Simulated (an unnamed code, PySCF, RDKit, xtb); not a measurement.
# C2H9BO2Si: which of the isomers drawn lies lowest?, part 2 of 2

A sample of isomers of C2H9BO2Si is drawn. Aim: find which of them has the lowest free energy at 298.15 K, then its properties. The sample is small against all isomers, and the most stable one of this formula need not be in it.

xtb, the unnamed code and PySCF; isolated molecules.

### Step 11. c420a at CCSD(T)/def2-SVP

Input file input.yaml:

```yaml
crystal:
  periodic: [false, false, false]
  atoms:
    - {symbol: C, position_ang: [1.605517, 1.049214, 0.532518]}
    - {symbol: C, position_ang: [2.006240, -0.099629, -0.364414]}
    - {symbol: B, position_ang: [0.784313, -0.356863, -2.449841]}
    - {symbol: O, position_ang: [0.902722, -0.557787, -1.115707]}
    - {symbol: O, position_ang: [-0.332442, -0.805435, -3.075079]}
    - {symbol: Si, position_ang: [-1.638725, -1.599744, -2.375806]}
    - {symbol: H, position_ang: [0.773950, 0.755091, 1.190131]}
    - {symbol: H, position_ang: [1.280823, 1.916544, -0.062429]}
    - {symbol: H, position_ang: [2.452227, 1.361125, 1.162514]}
    - {symbol: H, position_ang: [2.824990, 0.201450, -1.041467]}
    - {symbol: H, position_ang: [2.371173, -0.948067, 0.237319]}
    - {symbol: H, position_ang: [1.648687, 0.207012, -3.085167]}
    - {symbol: H, position_ang: [-2.596261, -1.881502, -3.480136]}
    - {symbol: H, position_ang: [-1.202715, -2.881845, -1.751016]}
    - {symbol: H, position_ang: [-2.294022, -0.733657, -1.353413]}
basis:
  gaussian: {orbitals: def2-SVP}
correlation: {method: ccsd_t, frozen_orbitals: {B: 1, H: 0, Si: 5, C: 1, O: 1}}
```

On the command line:

```
dft run input.yaml --threads 4 --pin off --max-ram 7830MiB --events-out events.jsonl --progress --plain --runs-dir runs
```

What it wrote, shortened:

```text
Warning: RAYON_NUM_THREADS=4 ignored (pool sized by the plan → 4); use --threads N
Functional definition: HF
  name "HF"
[...]
1321 factors; integrals over basis functions are off by at most 1.2e-3 eV
[...]
mean field -14807.71254323 eV, -544.1733989355 hartree, gradient 1.2e-6 eV, S^2 0.000000; 0 other end points of the search recorded, 0 dependent functions left out
10 core orbitals not correlated: weight in the atoms' cores, before any rotation towards them, 1.000 or more for the frozen orbitals, at most 0.000 for the correlated occupied ones
reference -14807.71254323 eV, -544.1733989355 hartree; 18, 18 occupied and 105, 105 virtual orbitals, 1321 factors
second order -22.68224976 eV of doubles, -0.00000000 eV of singles
cycle   1  -23.66302125 eV  change   -9.8e-1 eV  update   1.1e-1
[...]
cycle   9  -24.46625644 eV  change   -1.8e-5 eV  update   1.9e-5
perturbative correction -0.63507828 eV, -0.0233386962 hartree
Total energy: -14832.81387795 eV, -545.0958559722 hartree
```

Wall time 21 s (4 threads of Arm Neoverse V1, shared host); peak memory 0.95 GiB.

### Step 12. Putting it together

Energies in kcal/mol from c847c; G adds the thermal terms to the CCSD(T)/def2-SVP + MP2/def2-TZVPP - MP2/def2-SVP energy. The columns left of the relaxed level are at the tight-binding geometries.

| label | SMILES | spin | GFN2-xTB | HF/STO-3G | r2SCAN-D4/def2-SVP | PBE0-D3(BJ)/def2-SVP | HF/def2-SVP | MP2/def2-SVP | CCSD(T)/def2-SVP + MP2/def2-TZVPP - MP2/def2-SVP | G | share at equilibrium | T1 |
| --- | --- | --- | --- | --- | --- | --- | --- | --- | --- | --- | --- | --- |
| c847c | COBO[SiH2]C | singlet | 0.0 | 0.0 | 0.0 | 0.0 | 0.0 | 0.0 | 0.0 | 0.0 | 100.0 % | 0.012 |
| c420a | CCOBO[SiH3] | singlet | -8.6 | 9.7 | 8.2 | 7.2 | 6.2 | 5.9 | 7.8 | 8.1 | < 0.1 % | 0.012 |

Lowest found: c847c, `COBO[SiH2]C`, a singlet. Bond lengths: C1–O4 1.401 Å, B3–O4 1.356 Å, B3–O5 1.353 Å, C2–Si6 1.864 Å, O5–Si6 1.686 Å, C1–H7 1.101 Å, C1–H8 1.101 Å, C1–H9 1.103 Å, B3–H10 1.213 Å, Si6–H11 1.493 Å, Si6–H12 1.493 Å, C2–H13 1.101 Å, C2–H14 1.101 Å, C2–H15 1.101 Å. Some angles: C1–O4–B3 123.0°, O4–B3–O5 118.8°, B3–O5–Si6 128.6°, C2–Si6–O5 106.8°, O4–C1–H7 109.7°, O4–C1–H8 109.7°, O4–C1–H9 111.9°, O4–B3–H10 121.1°, O5–B3–H10 120.0°, C2–Si6–H11 110.9°.

```xyz
15

C    -2.3143    3.5675    0.3434
C     0.9376   -1.3687    2.2880
B    -1.7122    1.8486    1.9418
O    -1.5535    2.4606    0.7427
O    -0.9327    0.7830    2.2394
Si    0.2683    0.0631    1.3000
H    -1.6477    4.4169    0.1263
H    -2.8702    3.3241   -0.5757
H    -3.0342    3.8731    1.1210
H    -2.5352    2.2409    2.7417
H    -0.3217   -0.4089    0.0119
H     1.3418    1.0615    1.0148
H     0.1407   -2.0955    2.5073
H     1.3564   -1.0197    3.2441
H     1.7338   -1.8874    1.7314
```

### Step 13. Density, orbitals and dipole (PBE0/def2-SVPD)

Input file input.yaml:

```yaml
crystal:
  periodic: [false, false, false]
  atoms:
    - symbol: C
      position_ang: [-2.314327, 3.567528, 0.343429]
    - symbol: C
      position_ang: [0.937615, -1.368744, 2.288020]
    - symbol: B
      position_ang: [-1.712203, 1.848646, 1.941807]
    - symbol: O
      position_ang: [-1.553469, 2.460569, 0.742745]
    - symbol: O
      position_ang: [-0.932730, 0.783045, 2.239414]
    - symbol: Si
      position_ang: [0.268348, 0.063058, 1.300035]
    - symbol: H
      position_ang: [-1.647742, 4.416888, 0.126283]
    - symbol: H
      position_ang: [-2.870197, 3.324146, -0.575720]
    - symbol: H
      position_ang: [-3.034174, 3.873091, 1.120975]
    - symbol: H
      position_ang: [-2.535190, 2.240938, 2.741710]
    - symbol: H
      position_ang: [-0.321654, -0.408933, 0.011863]
    - symbol: H
      position_ang: [1.341754, 1.061488, 1.014801]
    - symbol: H
      position_ang: [0.140689, -2.095550, 2.507313]
    - symbol: H
      position_ang: [1.356425, -1.019660, 3.244124]
    - symbol: H
      position_ang: [1.733799, -1.887354, 1.731362]
basis:
  gaussian: {orbitals: def2-SVPD}
output: {forces: true, orbitals: {seedname: orbitals}}
hamiltonian: {xc: {name: PBE0}}
```

On the command line:

```
dft run input.yaml --threads 4 --pin off --max-ram 7830MiB --events-out events.jsonl --progress --plain --runs-dir runs
```

What it wrote, shortened:

```text
Warning: RAYON_NUM_THREADS=4 ignored (pool sized by the plan → 4); use --threads N
Functional definition: PBE0
  name "PBE0"
[...]
1688 factors; their error is unknown
[...]
mean field -14853.82380734 eV, -545.8679566364 hartree, gradient 2.1e-5 eV, S^2 0.000000; 0 other end points of the search recorded, 0 dependent functions left out
[...]
reference -14853.82385023 eV, -545.8679582126 hartree; 28, 28 occupied and 174, 174 virtual orbitals, 1688 factors
[...]
Atom 10 at    -0.321654    -0.408933     0.011863 Å, force    -0.012146     0.017218     0.009702 eV/Å
Atom 11 at     1.341754     1.061488     1.014801 Å, force    -0.021000     0.009960     0.004083 eV/Å
Atom 12 at     0.140689    -2.095550     2.507313 Å, force     0.029647     0.011011    -0.002171 eV/Å
Atom 13 at     1.356425    -1.019660     3.244124 Å, force    -0.005553    -0.019467    -0.024080 eV/Å
Atom 14 at     1.733799    -1.887354     1.731362 Å, force    -0.026410     0.017847     0.017543 eV/Å
Dipole moment:    -0.024356     0.099238    -0.115534 e Å
```

Run time: 5.4 s. Hardware: 4 threads of Arm Neoverse V1, shared host; peak memory 0.61 GiB.

### Step 14. Electronic excitations (TD-PBE0/def2-SVPD)

An in-house driver calls PySCF's response routines at TD-PBE0/def2-SVPD; it has no typed input.

What it wrote:

```text
coarse grid: 12640 points
cycle   1  E = -545.6556623077  dE =  4.272e-01  |g| = 8.096e-01  |ddm| = 5.161e+00
cycle   2  E = -545.4786252288  dE =  1.770e-01  |g| = 1.251e+00  |ddm| = 2.250e+00
cycle   3  E = -545.7826374581  dE = -3.040e-01  |g| = 9.406e-02  |ddm| = 1.393e+00
cycle   4  E = -545.7840598395  dE = -1.422e-03  |g| = 5.025e-02  |ddm| = 1.751e-01
cycle   5  E = -545.7845904086  dE = -5.306e-04  |g| = 1.386e-02  |ddm| = 5.330e-02
cycle   6  E = -545.7846236662  dE = -3.326e-05  |g| = 3.700e-03  |ddm| = 1.562e-02
cycle   7  E = -545.7846266828  dE = -3.017e-06  |g| = 4.873e-04  |ddm| = 4.874e-03
final grid: 116320 points
cycle   8  E = -545.8680037067  dE = -2.497e-05  |g| = 9.940e-03  |ddm| = 9.295e-02
cycle   9  E = -545.8679851014  dE =  1.861e-05  |g| = 1.407e-02  |ddm| = 2.316e-02
cycle  10  E = -545.8680237085  dE = -3.861e-05  |g| = 1.051e-03  |ddm| = 1.366e-02
cycle  11  E = -545.8680239696  dE = -2.611e-07  |g| = 1.404e-04  |ddm| = 1.369e-03
cycle  12  E = -545.8680239739  dE = -4.250e-09  |g| = 5.009e-05  |ddm| = 3.106e-04
cycle  13  E = -545.8680239745  dE = -6.594e-10  |g| = 1.415e-05  |ddm| = 9.925e-05
converged SCF energy = -545.8680239745

Static polarisability (au): isotropic 73.845, principal 61.559 68.862 91.116

Singlet excitations
state   eV       nm        f      main configurations
  1   7.7505    160.0   0.00801   H-1->L+1 0.76, H-3->L+1 0.20
  2   7.8819    157.3   0.00080   H->L 0.71, H->L+2 0.17
  3   7.9948    155.1   0.12886   H->L+1 0.87, H-1->L 0.09
  4   8.0962    153.1   0.06179   H-1->L 0.52, H-1->L+2 0.17, H-1->L+3 0.15
  5   8.1510    152.1   0.00569   H->L+2 0.51, H->L 0.24, H->L+3 0.12
  6   8.3009    149.4   0.08176   H-1->L+2 0.58, H-1->L 0.28
  7   8.3079    149.2   0.02734   H->L+3 0.51, H-2->L 0.24, H->L+2 0.19
  8   8.3312    148.8   0.00909   H-3->L+1 0.68, H-1->L+1 0.17, H-4->L+1 0.10

Triplet excitations (Tamm-Dancoff, eV): 7.0791 7.1780 7.5183
```

The roots found:

| excited state | energy (eV) | strength |
| --- | --- | --- |
| 1 | 7.750 | 0.0080 |
| 2 | 7.882 | 0.0008 |
| 3 | 7.995 | 0.1289 |
| 4 | 8.096 | 0.0618 |
| 5 | 8.151 | 0.0057 |
| 6 | 8.301 | 0.0818 |
| 7 | 8.308 | 0.0273 |
| 8 | 8.331 | 0.0091 |

### Step 15. NMR shieldings (GIAO PBE0/pcSseg-1)

An in-house driver calls PySCF's response routines at GIAO PBE0/pcSseg-1; it has no typed input.

What it wrote:

```text
coarse grid: 12640 points
cycle   1  E = -545.9069042791  dE =  4.707e-01  |g| = 8.538e-01  |ddm| = 3.210e+00
cycle   2  E = -545.7373438360  dE =  1.696e-01  |g| = 1.283e+00  |ddm| = 1.478e+00
cycle   3  E = -546.0394413401  dE = -3.021e-01  |g| = 9.834e-02  |ddm| = 9.757e-01
cycle   4  E = -546.0409143695  dE = -1.473e-03  |g| = 5.092e-02  |ddm| = 9.077e-02
cycle   5  E = -546.0414182519  dE = -5.039e-04  |g| = 1.426e-02  |ddm| = 3.663e-02
cycle   6  E = -546.0414505234  dE = -3.227e-05  |g| = 3.872e-03  |ddm| = 1.026e-02
cycle   7  E = -546.0414536237  dE = -3.100e-06  |g| = 5.742e-04  |ddm| = 3.067e-03
final grid: 116320 points
cycle   8  E = -546.0951635207  dE = -2.257e-05  |g| = 1.085e-02  |ddm| = 1.784e-02
cycle   9  E = -546.0951430193  dE =  2.050e-05  |g| = 1.530e-02  |ddm| = 1.432e-02
cycle  10  E = -546.0951855546  dE = -4.254e-05  |g| = 1.064e-03  |ddm| = 8.908e-03
cycle  11  E = -546.0951858003  dE = -2.457e-07  |g| = 1.579e-04  |ddm| = 9.213e-04
cycle  12  E = -546.0951858055  dE = -5.212e-09  |g| = 5.081e-05  |ddm| = 1.616e-04
cycle  13  E = -546.0951858061  dE = -5.400e-10  |g| = 1.906e-05  |ddm| = 5.039e-05
converged SCF energy = -546.0951858061

GIAO shielding tensors (ppm)
atom      isotropic    diamagn.    paramagn.     s11        s22        s33       span
  0 C      128.954     235.355    -106.401    101.574    102.822    182.466     80.891
  1 C      186.919     255.045     -68.127    175.868    188.886    196.002     20.134
  2 B       74.950     197.328    -122.379     64.720     77.482     82.647     17.926
  3 O      201.921     405.435    -203.513     15.156    269.858    320.751    305.595
  4 O      211.322     399.736    -188.414    101.950    238.065    293.951    192.001
  5 Si     366.340     881.680    -515.340    309.022    374.099    415.897    106.875
  6 H       27.515      25.796       1.719     23.492     25.509     33.544     10.052
  7 H       27.517      27.082       0.435     23.485     25.509     33.556     10.071
  8 H       27.385      24.676       2.709     24.313     25.766     32.076      7.763
  9 H       27.044      29.432      -2.388     24.436     26.930     29.767      5.331
 10 H       26.268      33.159      -6.891     22.500     25.957     30.347      7.847
 11 H       26.277      31.979      -5.703     22.523     25.922     30.384      7.860
 12 H       30.695      30.309       0.386     26.646     28.333     37.107     10.462
 13 H       30.691      28.263       2.427     26.637     28.325     37.110     10.473
 14 H       31.394      31.101       0.294     27.445     27.919     38.819     11.374
```

Isotropic shieldings, averaged over atoms that the bond graph makes equivalent (absolute, not shifts):

| atoms | shielding (ppm) |
| --- | --- |
| C1 | 129.0 |
| C2 | 186.9 |
| B3 | 74.9 |
| O4 | 201.9 |
| O5 | 211.3 |
| Si6 | 366.3 |
| H7, H8, H9 | 27.47 |
| H10 | 27.04 |
| H11, H12 | 26.27 |
| H13, H14, H15 | 30.93 |

### Step 16. The cation at the same geometry (PBE0/def2-SVPD)

input.yaml: that of step 13 with these lines changed.

```diff
@@ -34,4 +34,9 @@
 basis:
-  gaussian: {orbitals: def2-SVPD}
-output: {forces: true, orbitals: {seedname: orbitals}}
-hamiltonian: {xc: {name: PBE0}}
+  gaussian:
+    orbitals: def2-SVPD
+total_charge: 1
+magnetization:
+  spin_polarized: true
+  initial_magnetization: 1
+hamiltonian:
+  xc: pbe0
```

On the command line:

```
dft run input.yaml --threads 4 --pin off --max-ram 7830MiB --events-out events.jsonl --progress --plain --runs-dir runs
```

What it wrote, shortened:

```text
Warning: RAYON_NUM_THREADS=4 ignored (pool sized by the plan → 4); use --threads N
Functional definition: PBE0
  name "PBE0"
[...]
1688 factors; their error is unknown
[...]
mean field -14843.40552001 eV, -545.4850916387 hartree, gradient 5.6e-6 eV, S^2 0.762680; 7 other end points of the search recorded, 0 dependent functions left out
reference -14843.40556279 eV, -545.4850932109 hartree; 28, 27 occupied and 174, 175 virtual orbitals, 1688 factors
Total energy: -14843.40556279 eV, -545.4850932109 hartree
```

Wall time 30 s (4 threads of Arm Neoverse V1, shared host); peak memory 1.1 GiB.

Difference from the parent: 10.42 eV.

### Step 17. The anion at the same geometry (PBE0/def2-SVPD)

Input file input.yaml:

```yaml
crystal:
  periodic: [false, false, false]
  atoms:
    - {symbol: C, position_ang: [-2.314327, 3.567528, 0.343429]}
    - {symbol: C, position_ang: [0.937615, -1.368744, 2.288020]}
    - {symbol: B, position_ang: [-1.712203, 1.848646, 1.941807]}
    - {symbol: O, position_ang: [-1.553469, 2.460569, 0.742745]}
    - {symbol: O, position_ang: [-0.932730, 0.783045, 2.239414]}
    - {symbol: Si, position_ang: [0.268348, 0.063058, 1.300035]}
    - {symbol: H, position_ang: [-1.647742, 4.416888, 0.126283]}
    - {symbol: H, position_ang: [-2.870197, 3.324146, -0.575720]}
    - {symbol: H, position_ang: [-3.034174, 3.873091, 1.120975]}
    - {symbol: H, position_ang: [-2.535190, 2.240938, 2.741710]}
    - {symbol: H, position_ang: [-0.321654, -0.408933, 0.011863]}
    - {symbol: H, position_ang: [1.341754, 1.061488, 1.014801]}
    - {symbol: H, position_ang: [0.140689, -2.095550, 2.507313]}
    - {symbol: H, position_ang: [1.356425, -1.019660, 3.244124]}
    - {symbol: H, position_ang: [1.733799, -1.887354, 1.731362]}
basis:
  gaussian: {orbitals: def2-SVPD}
total_charge: -1
magnetization: {spin_polarized: true, initial_magnetization: 1}
hamiltonian: {xc: pbe0}
scf: {lower_state_search: "off"}
```

On the command line:

```
dft run input.yaml --threads 4 --pin off --max-ram 7830MiB --events-out events.jsonl --progress --plain --runs-dir runs
```

What it wrote, shortened:

```text
Warning: RAYON_NUM_THREADS=4 ignored (pool sized by the plan → 4); use --threads N
Functional definition: PBE0
  name "PBE0"
[...]
1688 factors; their error is unknown
[...]
a density is far from that of the atoms, so the factors are made again for it
2027 factors; integrals over basis functions are off by at most 1.1e-3 eV
mean field -14852.42653282 eV, -545.8166077448 hartree, gradient 9.9e-6 eV, S^2 0.750137; 0 other end points of the search recorded, 0 dependent functions left out
reference -14852.42657978 eV, -545.8166094705 hartree; 29, 28 occupied and 173, 174 virtual orbitals, 2027 factors
Total energy: -14852.42657978 eV, -545.8166094705 hartree
Checks for a lower state left out: stability, starts, cluster_reference, orbital_swaps, neighbouring_geometries, increment
```

Run time: 9.9 s. Hardware: 4 threads of Arm Neoverse V1, shared host; peak memory 0.69 GiB.

Parent less the species with the added electron: -1.40 eV. The extra electron isn't bound at this geometry, so the number measures the basis, not the molecule.

### Step 18. The triplet at the same geometry (PBE0/def2-SVPD)

Input file input.yaml:

```yaml
basis:
  gaussian:
    orbitals: def2-SVPD
crystal:
  periodic: [false, false, false]
  atoms:
    - symbol: C
      position_ang: [-2.314327, 3.567528, 0.343429]
    - symbol: C
      position_ang: [0.937615, -1.368744, 2.288020]
    - symbol: B
      position_ang: [-1.712203, 1.848646, 1.941807]
    - symbol: O
      position_ang: [-1.553469, 2.460569, 0.742745]
    - symbol: O
      position_ang: [-0.932730, 0.783045, 2.239414]
    - symbol: Si
      position_ang: [0.268348, 0.063058, 1.300035]
    - symbol: H
      position_ang: [-1.647742, 4.416888, 0.126283]
    - symbol: H
      position_ang: [-2.870197, 3.324146, -0.575720]
    - symbol: H
      position_ang: [-3.034174, 3.873091, 1.120975]
    - symbol: H
      position_ang: [-2.535190, 2.240938, 2.741710]
    - symbol: H
      position_ang: [-0.321654, -0.408933, 0.011863]
    - symbol: H
      position_ang: [1.341754, 1.061488, 1.014801]
    - symbol: H
      position_ang: [0.140689, -2.095550, 2.507313]
    - symbol: H
      position_ang: [1.356425, -1.019660, 3.244124]
    - symbol: H
      position_ang: [1.733799, -1.887354, 1.731362]
hamiltonian:
  xc: pbe0
magnetization:
  spin_polarized: true
  initial_magnetization: 2
```

On the command line:

```
dft run input.yaml --threads 4 --pin off --max-ram 7830MiB --events-out events.jsonl --progress --plain --runs-dir runs
```

What it wrote, shortened:

```text
Warning: RAYON_NUM_THREADS=4 ignored (pool sized by the plan → 4); use --threads N
Functional definition: PBE0
  name "PBE0"
[...]
1688 factors; their error is unknown
[...]
mean field -14846.70915265 eV, -545.6064978989 hartree, gradient 1.3e-5 eV, S^2 2.005969; 6 other end points of the search recorded, 0 dependent functions left out
reference -14846.70919712 eV, -545.6064995332 hartree; 29, 27 occupied and 173, 175 virtual orbitals, 1688 factors
Total energy: -14846.70919712 eV, -545.6064995332 hartree
```

It took 34 s on 4 threads of Arm Neoverse V1, shared host; peak memory 1.1 GiB.

It lies 7.11 eV above the singlet.

### Step 19. Outcome

This closing draws on all 2 parts.

| quantity | value |
| --- | --- |
| lowest structure found | COBO[SiH2]C, singlet |
| next finalist | CCOBO[SiH3], singlet, 8.1 kcal/mol higher in G |
| share at equilibrium, among the finalists | 100.0 % |
| funnel | 40 starts, 34 minima at GFN2-xTB, 6 screening runs, 3 relaxed, 2 ranked |
| dipole moment (PBE0/def2-SVPD) | 0.74 D |
| HOMO energy (PBE0/def2-SVPD) | -8.55 eV |
| LUMO energy (PBE0/def2-SVPD) | 0.55 eV |
| HOMO–LUMO gap (PBE0/def2-SVPD) | 9.10 eV |
| lowest excitation (TD-PBE0/def2-SVPD) | 7.75 eV (f = 0.008) |
| strongest of the states computed, same level | 7.99 eV (f = 0.129) |
| lowest triplet excitation, same level, Tamm-Dancoff | 7.08 eV |
| vertical ionisation energy | 10.42 eV |
| vertical electron affinity | -1.40 eV (unbound: the value depends on the basis) |
| vertical triplet less singlet | +7.11 eV |

What this shows: The lowest structure found is `COBO[SiH2]C`. The margin of 8.1 kcal/mol over the next finalist is beyond the usual error of the last level; it says nothing of structures that weren't ranked. HF/STO-3G, r2SCAN-D4/def2-SVP, PBE0-D3(BJ)/def2-SVP, HF/def2-SVP and MP2/def2-SVP already put its bonding pattern lowest among the structures in one piece; GFN2-xTB favours the singlet CCOBO[SiH3] (c420b, not a finalist). 2 minima inside the window were never screened. The search is not exhaustive (a finite list of starts, one conformer a finalist), so a lower isomer can't be ruled out. Only 11 drawn patterns were tried, so whole families of isomers are missing, and the result ranks this sample alone. The lowest isomer need not be the one that is made and kept in a bottle, which depends on barriers.
